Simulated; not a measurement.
The system is TiTe.

```
CELL_PARAMETERS angstrom
0.00000 3.31060 3.31060
3.31060 0.00000 3.31060
3.31060 3.31060 0.00000
ATOMIC_POSITIONS crystal
Ti 0.00000 0.00000 0.00000
Te 0.25000 0.25000 0.25000
```

The cell comes from a database or a generator and needn't be the stable form of this composition.

```yaml
Program: an electronic-structure code
Task: relaxation of cell and atoms
Functional: HSE03
Potentials_or_basis: built-in PAW
Cutoff: "420 eV (not typed: the program's choice for these potentials)"
k_mesh: 4 × 4 × 4
Occupations: fermi-dirac, width 0.05 eV
Spin: no spin polarisation
```

At the start: volume 36.28 Å³/atom.

Task: How do energy, volume and symmetry change on relaxing?

Result: It ends after 6 steps and the volume is 29.90 Å³/atom (-17.6 %); space group F-43m (No. 216, to 0.05 Å).

Step by step:
| step | energy change (eV) | largest force (eV/Å) | volume (Å³) |
| --- | --- | --- | --- |
| 1 | 0.0000 | 0.0000 | 72.57 |
| 2 | -0.3382 | 0.0000 | 62.46 |
| 3 | -0.3558 | 0.0000 | 58.76 |
| 4 | -0.3589 | 0.0000 | 59.87 |
| 5 | -0.3590 | 0.0000 | 59.79 |
| 6 | -0.3567 | 0.0000 | 59.79 |

Final structure:
```cif
data_structure
_symmetry_space_group_name_H-M 'P 1'
_symmetry_Int_Tables_number 1
_cell_length_a 4.3893
_cell_length_b 4.3893
_cell_length_c 4.3893
_cell_angle_alpha 60.000
_cell_angle_beta 60.000
_cell_angle_gamma 60.000
_cell_volume 59.79
loop_
_atom_site_label
_atom_site_type_symbol
_atom_site_fract_x
_atom_site_fract_y
_atom_site_fract_z
_atom_site_occupancy
Ti1 Ti 0.00000 0.00000 0.00000 1
Te1 Te 0.25000 0.25000 0.25000 1
```

Caveat: the k mesh is coarse (spacing up to 0.41 Å⁻¹), so the values aren't converged, least of all with exact exchange; the volume moved by over 15 %; the plane-wave basis is chosen anew once the cell has moved, so the energies of steps on either side of that aren't comparable; the PAW data sets come from PBE, with cores solved anew for the run's functional, which leaves a small shift of forces and pressure.

Cost: the HSE03 cell relaxation behind this (2 atoms in its input) took 46 s on one NVIDIA H100 GPU, with 2 threads of AMD EPYC 7R13 (Zen 3). The host was shared, so the time is rough. The program was a development build.
